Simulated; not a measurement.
# HfSnTe4: a closer look at a trial structure, part 2 of 3

Aim: for this structure of HfSnTe4, see whether it has a gap, which orbitals make up the states near it and how charge is shared, tighten the relaxation and compute its phonons.

DFT PBE, scalar-relativistic, plane waves, PAW.

**3. Relaxing to 0.001 eV/Å, on the response runs' mesh and smearing**

File input.yaml:

```yaml
crystal:
  lattice:
    - [4.0635411951, 0.0, 0.0]
    - [-2.0317705975, 3.5191299043, 0.0]
    - [0.0, 0.0, 14.4703768]
  atoms:
    - { symbol: Hf, position: [0.0, 0.0, 0.5] }
    - { symbol: Sn, position: [0.0, 0.0, 0.0] }
    - { symbol: Te, position: [0.3333333333, 0.6666666667, 0.124899] }
    - { symbol: Te, position: [0.3333333333, 0.6666666667, 0.619805] }
    - { symbol: Te, position: [0.6666666667, 0.3333333333, 0.380195] }
    - { symbol: Te, position: [0.6666666667, 0.3333333333, 0.875101] }
basis:
  ecutwfc: 420
kpoints:
  mp_grid: { grid: [12, 12, 4] }
hamiltonian:
  xc: pbe
scf:
  occupations: { method: fermi_dirac, width: 0.15 }
output:
  forces: true
  stress: true
  eigenvalues: true
relax:
  adjacent_minimum: "off"
  f_tol: 0.001
  max_steps: 60
  cell: { stress_tol: 0.01 }
```

Started as:

```
dft run input.yaml --threads 4 --pin off --max-ram 8192MiB --backend cpu --events-out ev --progress --plain --runs-dir out
```

Output:

```text
Warning: RAYON_NUM_THREADS=4 ignored (pool sized by the plan → 4); use --threads N
band count auto-derived: 64 (N_el = 104.0; filled up to band 52; 63 by the electrons, moments and atoms)
Engine: dft, x86_64-unknown-linux-gnu
Pseudopotentials: kind: paw
Pseudopotential: Hf, paw, valence charge 26, recommended cutoff 420 eV (normal), Hf.paw
Pseudopotential: Sn, paw, valence charge 14, recommended cutoff 420 eV (normal), Sn.paw
Pseudopotential: Te, paw, valence charge 16, recommended cutoff 420 eV (normal), Te.paw
Functional definition: PBE
  parameter kappa = 0.804
  parameter beta = 0.06672455060314922
  exchange = pbe_x(kappa = kappa, mu = beta*pi^2/3)
  correlation = pbe_c(beta = beta)
Crystal: 6 atoms, lattice volume = 206.928 Å³
Basis set: ecut = 420 eV, 4045 PW (Γ), exchange–correlation on 60×60×200 points (8 copies of the dense FFT grid, shifted against one another)
Bands: 64, of which v1, the nominal top of the filled ones, is band 52 counted from 1 (51 counted from 0)
Symmetry: 12 space group operations
Space group: P-3m1 (ITA 164), of the structure as read, at distance tolerance 5.9e-5 Å
k-points: 69 of 576
Non-local potential: Hf, projectors of the file, l = 0: 3, l = 1: 2, l = 2: 2, l = 3: 3
Non-local potential: Sn, projectors of the file, l = 0: 2, l = 1: 2, l = 2: 2, l = 3: 2
Non-local potential: Te, projectors of the file, l = 0: 2, l = 1: 2, l = 2: 2, l = 3: 2
PAW form: soft (Blöchl's): semilocal exchange-correlation on the pseudo side does not see the compensation charge
PAW one-centre angular grid: Hf, 590 points (default); XC on 64 Gauss nodes
PAW one-centre angular grid: Sn, 590 points (default); XC on 64 Gauss nodes
PAW one-centre angular grid: Te, 590 points (default); XC on 64 Gauss nodes
Initial density: superposition of atomic densities (neutral atoms: chi_scale 0, normalization atom), corrected by the library's trained network
Initial wavefunctions: pseudopotential atomic-orbital guess
Functional: x = pbe(κ = 0.804, μ = 0.2195149727645171), c = pbe(β = 0.06672455060314922)
SCF iter   1: F=—  HF=-49668.175485 eV  |F-HF|=—  |Δ(HF+E_count)|=         —  Δρ=1.60e-3  dr2=2.31e-2  ethr=1.77e-3  ⟨swp⟩=7.3  Hψ=16934  notcnv=0
preconditioner: auto → LDOS  [metal: Δε(μ)=0.029 eV  Ē_g=10.616 eV  σ=0.150 eV  W_gap=0.05  n_scr=52 (ndim 8)  ℏωp=17.5 eV  f_vac=0.110  D(μ)=2.12/eV (n_scr^D=6)  β→1.0]
SCF iter   2: F=—  HF=-49668.176226 eV  |F-HF|=—  |Δ(HF+E_count)|=   7.41e-4  Δρ=1.00e-3  dr2=8.26e-3  ethr=2.22e-5  ⟨swp⟩=2.0  Hψ=6720  notcnv=0
SCF iter   3: F=—  HF=-49668.174855 eV  |F-HF|=—  |Δ(HF+E_count)|=   1.37e-3  Δρ=3.64e-4  dr2=9.99e-4  ethr=7.94e-6  ⟨swp⟩=2.9  Hψ=8397  notcnv=0
SCF iter   4: F=—  HF=-49668.174731 eV  |F-HF|=—  |Δ(HF+E_count)|=   1.25e-4  Δρ=1.00e-4  dr2=5.27e-5  ethr=9.60e-7  ⟨swp⟩=2.0  Hψ=5913  notcnv=0
SCF iter   5: F=—  HF=-49668.174726 eV  |F-HF|=—  |Δ(HF+E_count)|=   4.53e-6  Δρ=3.24e-5  dr2=2.34e-6  ethr=5.06e-8  ⟨swp⟩=2.0  Hψ=7933  notcnv=0
SCF iter   6: F=—  HF=-49668.174727 eV  |F-HF|=—  |Δ(HF+E_count)|=   7.89e-7  Δρ=9.88e-6  dr2=2.46e-7  ethr=2.25e-9  ⟨swp⟩=2.0  Hψ=7989  notcnv=0
SCF iter   7: F=-49668.174727 eV  HF=-49668.174727 eV  |F-HF|=2.77e-9  |Δ(HF+E_count)|=   1.44e-7  Δρ=2.49e-6  dr2=1.17e-8  ethr=9.62e-11  ⟨swp⟩=8.1  Hψ=17677  notcnv=0
SCF 1 converged in 7 iterations: F = -49668.174727 eV  dr2 = 1.17e-8
relax step   1: F+E_penalty+E_count = -49668.17472697 eV  Δ(F+E_penalty+E_count) = +0.000e0 eV  max|allowed force component| = 7.531e-2 eV/Å  Δτ_max = 0.0000 Å  P = +0.058 GPa  Ω = 206.928 Å³  (7 SCF iters, dr2 threshold 1.00e-7 eV, accepted)
Crystal: 6 atoms, lattice volume = 205.123 Å³
Initial density: handed on by an earlier stage of this run
Initial wavefunctions: those handed on with the density
iter 1 solved again at ethr=3.53e-5 eV; its pass at ethr=3.10e-3 eV (dr2=3.67e-2 eV) is discarded
SCF iter   1: F=—  HF=-49668.178172 eV  |F-HF|=—  |Δ(HF+E_count)|=         —  Δρ=1.56e-3  dr2=3.80e-2  ethr=3.53e-5  ⟨swp⟩=2.3  Hψ=19247  notcnv=0
preconditioner: auto → LDOS  [metal: Δε(μ)=0.023 eV  Ē_g=10.604 eV  σ=0.150 eV  W_gap=0.04  n_scr=52 (ndim 8)  ℏωp=17.6 eV  f_vac=0.098  D(μ)=2.33/eV (n_scr^D=6)  β→1.0]
SCF iter   2: F=—  HF=-49668.179645 eV  |F-HF|=—  |Δ(HF+E_count)|=   1.47e-3  Δρ=1.82e-3  dr2=3.12e-2  ethr=3.53e-5  ⟨swp⟩=2.0  Hψ=7774  notcnv=0
SCF iter   3: F=—  HF=-49668.174399 eV  |F-HF|=—  |Δ(HF+E_count)|=   5.25e-3  Δρ=3.80e-4  dr2=1.00e-3  ethr=3.00e-5  ⟨swp⟩=2.0  Hψ=4903  notcnv=0
SCF iter   4: F=—  HF=-49668.174237 eV  |F-HF|=—  |Δ(HF+E_count)|=   1.62e-4  Δρ=7.59e-5  dr2=2.12e-5  ethr=9.66e-7  ⟨swp⟩=2.0  Hψ=7679  notcnv=0
SCF iter   5: F=—  HF=-49668.174221 eV  |F-HF|=—  |Δ(HF+E_count)|=   1.61e-5  Δρ=2.49e-5  dr2=1.76e-6  ethr=2.04e-8  ⟨swp⟩=2.0  Hψ=8131  notcnv=0
SCF iter   6: F=-49668.174221 eV  HF=-49668.174221 eV  |F-HF|=2.35e-7  |Δ(HF+E_count)|=   1.50e-7  Δρ=9.44e-6  dr2=2.21e-7  ethr=3.41e-10  ⟨swp⟩=8.0  Hψ=19041  notcnv=0
SCF 2 converged in 6 iterations: F = -49668.174221 eV  dr2 = 2.21e-7
relax step   2: F+E_penalty+E_count = -49668.17422115 eV  Δ(F+E_penalty+E_count) = +5.058e-4 eV  max|allowed force component| = 8.708e-2 eV/Å  Δτ_max = 0.0331 Å  P = -0.094 GPa  Ω = 205.123 Å³  energy of the carried Pulay correction = +3.128e-4 eV  (6 SCF iters, dr2 threshold 3.54e-7 eV, rejected (line search))
Crystal: 6 atoms, lattice volume = 206.152 Å³
iter 1 solved again at ethr=1.02e-5 eV; its pass at ethr=3.10e-3 eV (dr2=1.06e-2 eV) is discarded
SCF iter   1: F=—  HF=-49668.177320 eV  |F-HF|=—  |Δ(HF+E_count)|=         —  Δρ=8.50e-4  dr2=1.10e-2  ethr=1.02e-5  ⟨swp⟩=3.0  Hψ=19040  notcnv=0
preconditioner: auto → LDOS  [metal: Δε(μ)=0.005 eV  Ē_g=10.594 eV  σ=0.150 eV  W_gap=0.01  n_scr=52 (ndim 8)  ℏωp=17.5 eV  f_vac=0.107  D(μ)=2.13/eV (n_scr^D=6)  β→1.0]
SCF iter   2: F=—  HF=-49668.178352 eV  |F-HF|=—  |Δ(HF+E_count)|=   1.03e-3  Δρ=1.15e-3  dr2=1.42e-2  ethr=1.02e-5  ⟨swp⟩=2.0  Hψ=7772  notcnv=0
SCF iter   3: F=—  HF=-49668.176274 eV  |F-HF|=—  |Δ(HF+E_count)|=   2.08e-3  Δρ=3.36e-4  dr2=9.71e-4  ethr=1.02e-5  ⟨swp⟩=2.0  Hψ=4841  notcnv=0
SCF iter   4: F=—  HF=-49668.176117 eV  |F-HF|=—  |Δ(HF+E_count)|=   1.57e-4  Δρ=7.17e-5  dr2=2.53e-5  ethr=9.33e-7  ⟨swp⟩=2.2  Hψ=5748  notcnv=0
SCF iter   5: F=—  HF=-49668.176120 eV  |F-HF|=—  |Δ(HF+E_count)|=   2.92e-6  Δρ=1.59e-5  dr2=4.48e-7  ethr=2.43e-8  ⟨swp⟩=2.0  Hψ=8055  notcnv=0
SCF iter   6: F=—  HF=-49668.176102 eV  |F-HF|=—  |Δ(HF+E_count)|=   1.78e-5  Δρ=6.68e-6  dr2=1.03e-7  ethr=4.31e-10  ⟨swp⟩=2.0  Hψ=8144  notcnv=0
SCF iter   7: F=—  HF=-49668.176102 eV  |F-HF|=—  |Δ(HF+E_count)|=   1.22e-8  Δρ=1.80e-6  dr2=8.96e-9  ethr=9.94e-11  ⟨swp⟩=2.0  Hψ=8085  notcnv=0
SCF iter   8: F=—  HF=-49668.176102 eV  |F-HF|=—  |Δ(HF+E_count)|=   2.75e-9  Δρ=5.76e-7  dr2=8.30e-10  ethr=8.61e-12  ⟨swp⟩=2.1  Hψ=6597  notcnv=0
SCF iter   9: F=—  HF=-49668.176102 eV  |F-HF|=—  |Δ(HF+E_count)|=  5.68e-10  Δρ=1.42e-7  dr2=4.13e-11  ethr=1.00e-12  ⟨swp⟩=2.0  Hψ=6021  notcnv=0
SCF iter  10: F=—  HF=-49668.176102 eV  |F-HF|=—  |Δ(HF+E_count)|=  1.46e-11  Δρ=4.02e-8  dr2=3.34e-12  ethr=1.00e-12  ⟨swp⟩=1.0  Hψ=4416  notcnv=0
SCF iter  11: F=-49668.176102 eV  HF=-49668.176102 eV  |F-HF|=1.46e-11  |Δ(HF+E_count)|=    0.00e0  Δρ=1.07e-8  dr2=4.40e-13  ethr=1.00e-12  ⟨swp⟩=6.1  Hψ=16707  notcnv=0
SCF 3 converged in 11 iterations: F = -49668.176102 eV  dr2 = 4.40e-13
relax step   3: F+E_penalty+E_count = -49668.17610189 eV  Δ(F+E_penalty+E_count) = -1.375e-3 eV  max|allowed force component| = 7.392e-3 eV/Å  Δτ_max = 0.0151 Å  P = +0.014 GPa  Ω = 206.152 Å³  energy of the carried Pulay correction = +1.342e-4 eV  (11 SCF iters, accepted)
Crystal: 6 atoms, lattice volume = 206.228 Å³
iter 1 solved again at ethr=4.40e-8 eV; its pass at ethr=3.10e-3 eV (dr2=4.58e-5 eV) is discarded
SCF iter   1: F=—  HF=-49668.176100 eV  |F-HF|=—  |Δ(HF+E_count)|=         —  Δρ=6.41e-5  dr2=4.39e-5  ethr=4.40e-8  ⟨swp⟩=2.0  Hψ=16975  notcnv=0
preconditioner: auto → LDOS  [metal: Δε(μ)=0.003 eV  Ē_g=10.600 eV  σ=0.150 eV  W_gap=0.00  n_scr=52 (ndim 8)  ℏωp=17.5 eV  f_vac=0.107  D(μ)=2.16/eV (n_scr^D=6)  β→1.0]
SCF iter   2: F=—  HF=-49668.176126 eV  |F-HF|=—  |Δ(HF+E_count)|=   2.63e-5  Δρ=7.18e-5  dr2=5.16e-5  ethr=4.22e-8  ⟨swp⟩=2.4  Hψ=6582  notcnv=0
SCF iter   3: F=—  HF=-49668.176115 eV  |F-HF|=—  |Δ(HF+E_count)|=   1.11e-5  Δρ=1.77e-5  dr2=2.72e-6  ethr=4.22e-8  ⟨swp⟩=2.0  Hψ=5232  notcnv=0
SCF iter   4: F=—  HF=-49668.176095 eV  |F-HF|=—  |Δ(HF+E_count)|=   2.00e-5  Δρ=3.07e-6  dr2=2.77e-8  ethr=2.62e-9  ⟨swp⟩=2.0  Hψ=6959  notcnv=0
SCF iter   5: F=-49668.176095 eV  HF=-49668.176095 eV  |F-HF|=1.67e-10  |Δ(HF+E_count)|=   1.06e-8  Δρ=6.96e-7  dr2=8.79e-10  ethr=3.28e-12  ⟨swp⟩=6.0  Hψ=18110  notcnv=0
SCF 4 converged in 5 iterations: F = -49668.176095 eV  dr2 = 8.79e-10
relax step   4: F+E_penalty+E_count = -49668.17609500 eV  Δ(F+E_penalty+E_count) = +6.887e-6 eV  max|allowed force component| = 5.613e-3 eV/Å  Δτ_max = 0.0011 Å  P = -0.010 GPa  Ω = 206.228 Å³  energy of the carried Pulay correction = +1.211e-4 eV  (5 SCF iters, dr2 threshold 3.42e-9 eV, accepted)
Crystal: 6 atoms, lattice volume = 206.242 Å³
iter 1 solved again at ethr=2.94e-9 eV; its pass at ethr=3.10e-3 eV (dr2=3.06e-6 eV) is discarded
SCF iter   1: F=—  HF=-49668.176080 eV  |F-HF|=—  |Δ(HF+E_count)|=         —  Δρ=2.45e-5  dr2=3.15e-6  ethr=2.94e-9  ⟨swp⟩=3.0  Hψ=20748  notcnv=0
preconditioner: auto → LDOS  [metal: Δε(μ)=0.003 eV  Ē_g=10.601 eV  σ=0.150 eV  W_gap=0.00  n_scr=52 (ndim 8)  ℏωp=17.5 eV  f_vac=0.107  D(μ)=2.16/eV (n_scr^D=6)  β→1.0]
SCF iter   2: F=—  HF=-49668.176097 eV  |F-HF|=—  |Δ(HF+E_count)|=   1.71e-5  Δρ=1.93e-5  dr2=1.34e-6  ethr=2.94e-9  ⟨swp⟩=2.0  Hψ=7229  notcnv=0
SCF iter   3: F=—  HF=-49668.176097 eV  |F-HF|=—  |Δ(HF+E_count)|=   3.59e-7  Δρ=5.03e-6  dr2=2.25e-7  ethr=1.29e-9  ⟨swp⟩=2.0  Hψ=7235  notcnv=0
SCF iter   4: F=—  HF=-49668.176097 eV  |F-HF|=—  |Δ(HF+E_count)|=   3.81e-8  Δρ=1.38e-6  dr2=5.51e-9  ethr=2.16e-10  ⟨swp⟩=2.0  Hψ=6609  notcnv=0
SCF iter   5: F=-49668.176097 eV  HF=-49668.176097 eV  |F-HF|=3.64e-11  |Δ(HF+E_count)|=   1.40e-9  Δρ=2.19e-7  dr2=8.86e-11  ethr=1.89e-12  ⟨swp⟩=5.4  Hψ=15658  notcnv=0
SCF 5 converged in 5 iterations: F = -49668.176097 eV  dr2 = 8.86e-11
relax step   5: F+E_penalty+E_count = -49668.17609706 eV  Δ(F+E_penalty+E_count) = -2.056e-6 eV  max|allowed force component| = 3.089e-4 eV/Å  Δτ_max = 0.0008 Å  P = +0.000 GPa  Ω = 206.242 Å³  energy of the carried Pulay correction = +1.187e-4 eV  (5 SCF iters, dr2 threshold 1.97e-9 eV, accepted)
Initial wavefunctions: pseudopotential atomic-orbital guess (no wavefunctions were taken with the density)
iter 1 solved again at ethr=3.22e-7 eV; its pass at ethr=3.10e-3 eV (dr2=3.35e-4 eV) is discarded
SCF iter   1: F=—  HF=-49668.175982 eV  |F-HF|=—  |Δ(HF+E_count)|=         —  Δρ=3.50e-6  dr2=4.08e-9  ethr=3.22e-7  ⟨swp⟩=3.9  Hψ=28367  notcnv=0
eigensolver tolerance schedule: the retry pair's looser diagonalisation over-reported the residual by 81986.22 of it (diagonalisation noise at an unbounded share of the residual, at the tolerance the schedule requests for it); recorded, not acted on — ethr = c·dr2/N_el stays at c = 1.0e-1
SCF iter   2: F=—  HF=-49668.175976 eV  |F-HF|=—  |Δ(HF+E_count)|=   6.75e-6  Δρ=1.73e-6  dr2=5.00e-9  ethr=3.93e-12  ⟨swp⟩=4.0  Hψ=12781  notcnv=0
SCF iter   3: F=—  HF=-49668.175976 eV  |F-HF|=—  |Δ(HF+E_count)|=   7.24e-9  Δρ=9.82e-7  dr2=3.82e-9  ethr=3.93e-12  ⟨swp⟩=2.1  Hψ=8142  notcnv=0
SCF iter   4: F=—  HF=-49668.175976 eV  |F-HF|=—  |Δ(HF+E_count)|=   1.62e-9  Δρ=2.27e-7  dr2=1.40e-10  ethr=3.67e-12  ⟨swp⟩=2.0  Hψ=8106  notcnv=0
SCF iter   5: F=—  HF=-49668.175976 eV  |F-HF|=—  |Δ(HF+E_count)|=  5.82e-11  Δρ=6.03e-8  dr2=1.36e-11  ethr=1.00e-12  ⟨swp⟩=2.0  Hψ=5076  notcnv=0
SCF iter   6: F=-49668.175976 eV  HF=-49668.175976 eV  |F-HF|=0.00e0  |Δ(HF+E_count)|=    0.00e0  Δρ=2.47e-8  dr2=1.54e-12  ethr=1.00e-12  ⟨swp⟩=6.5  Hψ=21338  notcnv=0
SCF 6 converged in 6 iterations: F = -49668.175976 eV  dr2 = 1.54e-12
relax step   6: F+E_penalty+E_count = -49668.17597568 eV  Δ(F+E_penalty+E_count) = +1.214e-4 eV  max|allowed force component| = 2.957e-4 eV/Å  Δτ_max = 0.0000 Å  P = +0.000 GPa  Ω = 206.242 Å³  stress off target by 3.78e-3 GPa  SCF on the basis re-selected at this cell (its energy is not comparable with the rows above)  (6 SCF iters)
basis re-selected at this cell: Δ(F+E_penalty+E_count) = +1.214e-4 eV, ΔP = -0.000 GPa vs the last step (what re-selecting the basis moved, of the pressure what is left beyond the Pulay correction that the steps carried, after the strain that the cell walked since its last selection, with what the two solves' SCF thresholds leave and, on support functions, any second-order correction that the steps lacked; it is no measure of the basis error at this ecutwfc). This SCF's stress stands 3.78e-3 GPa from its target on what of the cell is left free (relax.cell.stress_tol is 1.00e-2 GPa) and its largest allowed force component is 2.96e-4 eV/Å (relax.f_tol is 1.00e-3 eV/Å): within both
SCF converged after 6 iterations
Free energy (F): -49668.175976 eV
Harris-Foulkes:  -49668.175976 eV  (|F-HF|=0.00e0)
Internal energy: -49668.007172 eV  (E = F + TS)
E sigma→0 (E₀):  -49668.091574 eV
Entropy (-TS):   -0.168804 eV (-28.134 meV/atom)
Fermi energy:    8.495822 eV
--- Per-component energies (eV) ---
  E_band       = -1431.473016
  E_kinetic    = 1326.483608
  E_local      = -16422.416958  (includes V_loc(G=0)·N_el)
  E_nonlocal   = -2516.737974
  E_hartree    = 8704.608887
  E_xc         = -1176.385497
  E_vxc        = -774.503865  (∫ρ·V_xc dr)
  E_paw        = -29714.835114  (= ΣΔE_a)
  E_vpaw       = -453.514950  (= ΣTr[D̂ρ^β])
  E_aug_tail   = -0.000704  (compensation charges beyond the density's cutoff)
  E_ewald      = -9868.723419
  E_smearing   = -0.168804  (= −TS)
  E_closure    = 0.000000  (closes the sum)
  Σ components = -49668.175976   (vs F -49668.175976, Δ=0.00e0)
--- Forces (eV/Å), atoms counted from 1 ---
  atom   1  Hf     0.00000000     0.00000000     0.00000000
  atom   2  Sn     0.00000000    -0.00000000     0.00000000
  atom   3  Te    -0.00000000    -0.00000000    -0.00008211
  atom   4  Te    -0.00000000    -0.00000000    -0.00029566
  atom   5  Te     0.00000000     0.00000000     0.00029566
  atom   6  Te     0.00000000     0.00000000     0.00008211
  max |Σ_I F_I| component: 2.31e-18 eV/Å
--- Stress (GPa, compression-positive) ---
       -0.001429      -0.000000       0.000000
       -0.000000      -0.001429       0.000000
        0.000000       0.000000       0.003784
  P = ⅓ Tr σ = 0.0003 GPa (0.003 kbar)
--- Band table (eV; the first three rows and the last of 69) ---
  k-point 0: bands = ["-54.4933", "-27.9236", "-27.9236", "-27.9235", "-27.9235", "-27.9119", "-27.9119", "-27.9111", "-27.9111", "-27.9075", "-27.9070", "-27.7746", "-27.7746", "-27.7713", "-27.7713", "-27.7547", "-27.7547", "-27.7539", "-27.7539", "-27.7443", "-27.7438", "-23.0873", "-23.0853", "-23.0853", "-13.0269", "-13.0269", "-12.9978", "-12.9965", "-12.9965", "-4.4869", "-4.4659", "-4.4654", "-4.4548", "-4.4548", "-4.4477", "-4.4477", "-3.8182", "-3.2360", "-2.6067", "-2.2047", "2.3846", "4.3274", "6.1949", "6.3864", "6.3864", "7.9436", "8.0623", "8.0623", "8.5141", "8.5141", "8.7102", "8.7102", "9.2661", "9.4261", "9.4261", "9.9377", "11.3107", "11.8024", "11.8024", "12.5920", "12.5920", "12.9493", "13.0924", "14.9489"]
  k-point 1: bands = ["-54.4933", "-27.9236", "-27.9236", "-27.9235", "-27.9235", "-27.9119", "-27.9119", "-27.9111", "-27.9111", "-27.9075", "-27.9070", "-27.7746", "-27.7746", "-27.7713", "-27.7713", "-27.7547", "-27.7547", "-27.7539", "-27.7539", "-27.7443", "-27.7438", "-23.0873", "-23.0853", "-23.0853", "-13.0269", "-13.0269", "-12.9978", "-12.9964", "-12.9964", "-4.4869", "-4.4659", "-4.4654", "-4.4548", "-4.4548", "-4.4477", "-4.4477", "-3.8166", "-3.2444", "-2.5847", "-2.2212", "2.4032", "4.2519", "6.3864", "6.3864", "6.4127", "7.6367", "8.0634", "8.0634", "8.5079", "8.5079", "8.7158", "8.7158", "9.4261", "9.4261", "9.4735", "9.9029", "11.2936", "11.7965", "11.7965", "12.5999", "12.5999", "12.9466", "13.1636", "14.7152"]
  k-point 2: bands = ["-54.4933", "-27.9236", "-27.9236", "-27.9235", "-27.9235", "-27.9119", "-27.9119", "-27.9111", "-27.9111", "-27.9075", "-27.9070", "-27.7746", "-27.7746", "-27.7713", "-27.7713", "-27.7547", "-27.7547", "-27.7539", "-27.7539", "-27.7443", "-27.7438", "-23.0873", "-23.0853", "-23.0853", "-13.0269", "-13.0269", "-12.9978", "-12.9965", "-12.9965", "-4.4869", "-4.4659", "-4.4654", "-4.4548", "-4.4548", "-4.4477", "-4.4477", "-3.8151", "-3.2526", "-2.5609", "-2.2397", "2.4226", "4.1817", "6.3864", "6.3864", "6.7643", "7.2242", "8.0645", "8.0645", "8.5021", "8.5021", "8.7211", "8.7211", "9.4261", "9.4261", "9.7148", "9.8009", "11.2755", "11.7906", "11.7906", "12.6077", "12.6077", "12.9440", "13.2508", "14.4955"]
  k-point 68: bands = ["-54.4921", "-27.9219", "-27.9216", "-27.9215", "-27.9215", "-27.9127", "-27.9123", "-27.9123", "-27.9116", "-27.9053", "-27.9053", "-27.7735", "-27.7706", "-27.7706", "-27.7695", "-27.7555", "-27.7555", "-27.7547", "-27.7540", "-27.7419", "-27.7419", "-23.1233", "-23.1233", "-23.0689", "-13.0305", "-13.0305", "-12.9977", "-12.9977", "-12.9828", "-4.4801", "-4.4742", "-4.4565", "-4.4565", "-4.4526", "-4.4526", "-4.4477", "-1.8649", "-1.8649", "-1.8089", "-1.8089", "1.1502", "4.3929", "4.7457", "4.7457", "4.9489", "5.0334", "5.0334", "6.1388", "6.4258", "6.4258", "7.1835", "7.1835", "8.9106", "9.9358", "10.6155", "10.6155", "11.7808", "11.7808", "12.5847", "12.8164", "12.8164", "13.9916", "14.9508", "14.9508"]
--- Relaxed structure (5 steps of the walk, 4 accepted, 1 SCFs on fresh bases) ---
  F+E_penalty+E_count = -49668.17597568 eV   max|allowed force component| = 2.957e-4 eV/Å   (the final SCF, on the basis selected at the relaxed cell)
  cell:  # Å, volume = 206.2417 Å³
    - [4.055759775198598, -2.881210358878494e-11, -1.8292604788877565e-19]
    - [-2.0278798875743465, 3.5123909969834557, -1.8292604788877767e-19]
    - [-6.514044554790797e-19, -1.1282656131480018e-18, 14.477761614068001]
  atoms:
    - { symbol: Hf, position: [-7.222237291452134e-35, 0.0, 0.49999999999999994] }
    - { symbol: Sn, position: [1.1089405023293772e-34, -5.486996614011229e-35, -3.1219014642542314e-22] }
    - { symbol: Te, position: [0.33333333333333326, 0.6666666666666665, 0.12586311341724865] }
    - { symbol: Te, position: [0.33333333333333326, 0.6666666666666665, 0.620097343436075] }
    - { symbol: Te, position: [0.6666666666666666, 0.33333333333333326, 0.3799026565639248] }
    - { symbol: Te, position: [0.6666666666666666, 0.33333333333333326, 0.8741368865827512] }
```

It took 92 s on 4 threads of Intel Xeon Platinum 8259CL at 2.50GHz (Skylake/Cascade Lake), shared host; peak memory 1.2 GiB.

The steps of the relaxation:

| step | E - E(step 1) (eV/cell) | largest force component (eV/Å) | pressure (GPa) | volume (Å³) |
| --- | --- | --- | --- | --- |
| 1 | 0.0000 | 0.0753 | 0.06 | 206.93 |
| 2 | 0.0005 | 0.0871 | -0.09 | 205.12 |
| 3 | -0.0014 | 0.0074 | 0.01 | 206.15 |
| 4 | -0.0014 | 0.0056 | -0.01 | 206.23 |
| 5 | -0.0014 | 0.0003 | 0.00 | 206.24 |
| 6 | -0.0012 | 0.0003 | 0.00 | 206.24 |

Step 1 is the start. Step 6 repeats the geometry before it on a plane-wave basis chosen anew for that cell, so its energy need not be comparable with the rows above. Step 2 was tried and not accepted.

|  | before | after | change |
| --- | --- | --- | --- |
| a (Å) | 4.064 | 4.056 | -0.2 % |
| b (Å) | 4.064 | 4.056 | -0.2 % |
| c (Å) | 14.470 | 14.478 | +0.1 % |
| volume (Å³/atom) | 34.49 | 34.37 | -0.3 % |
| shortest distance (Å) | 2.917 | 2.917 | 0.0 % |
| space group (0.01 Å) | P-3m1 | P-3m1 | same |

Forces and stress were held to the start's 12 operations: a distortion of lower symmetry was not tested.

(Part 2 of 3 ends here.)
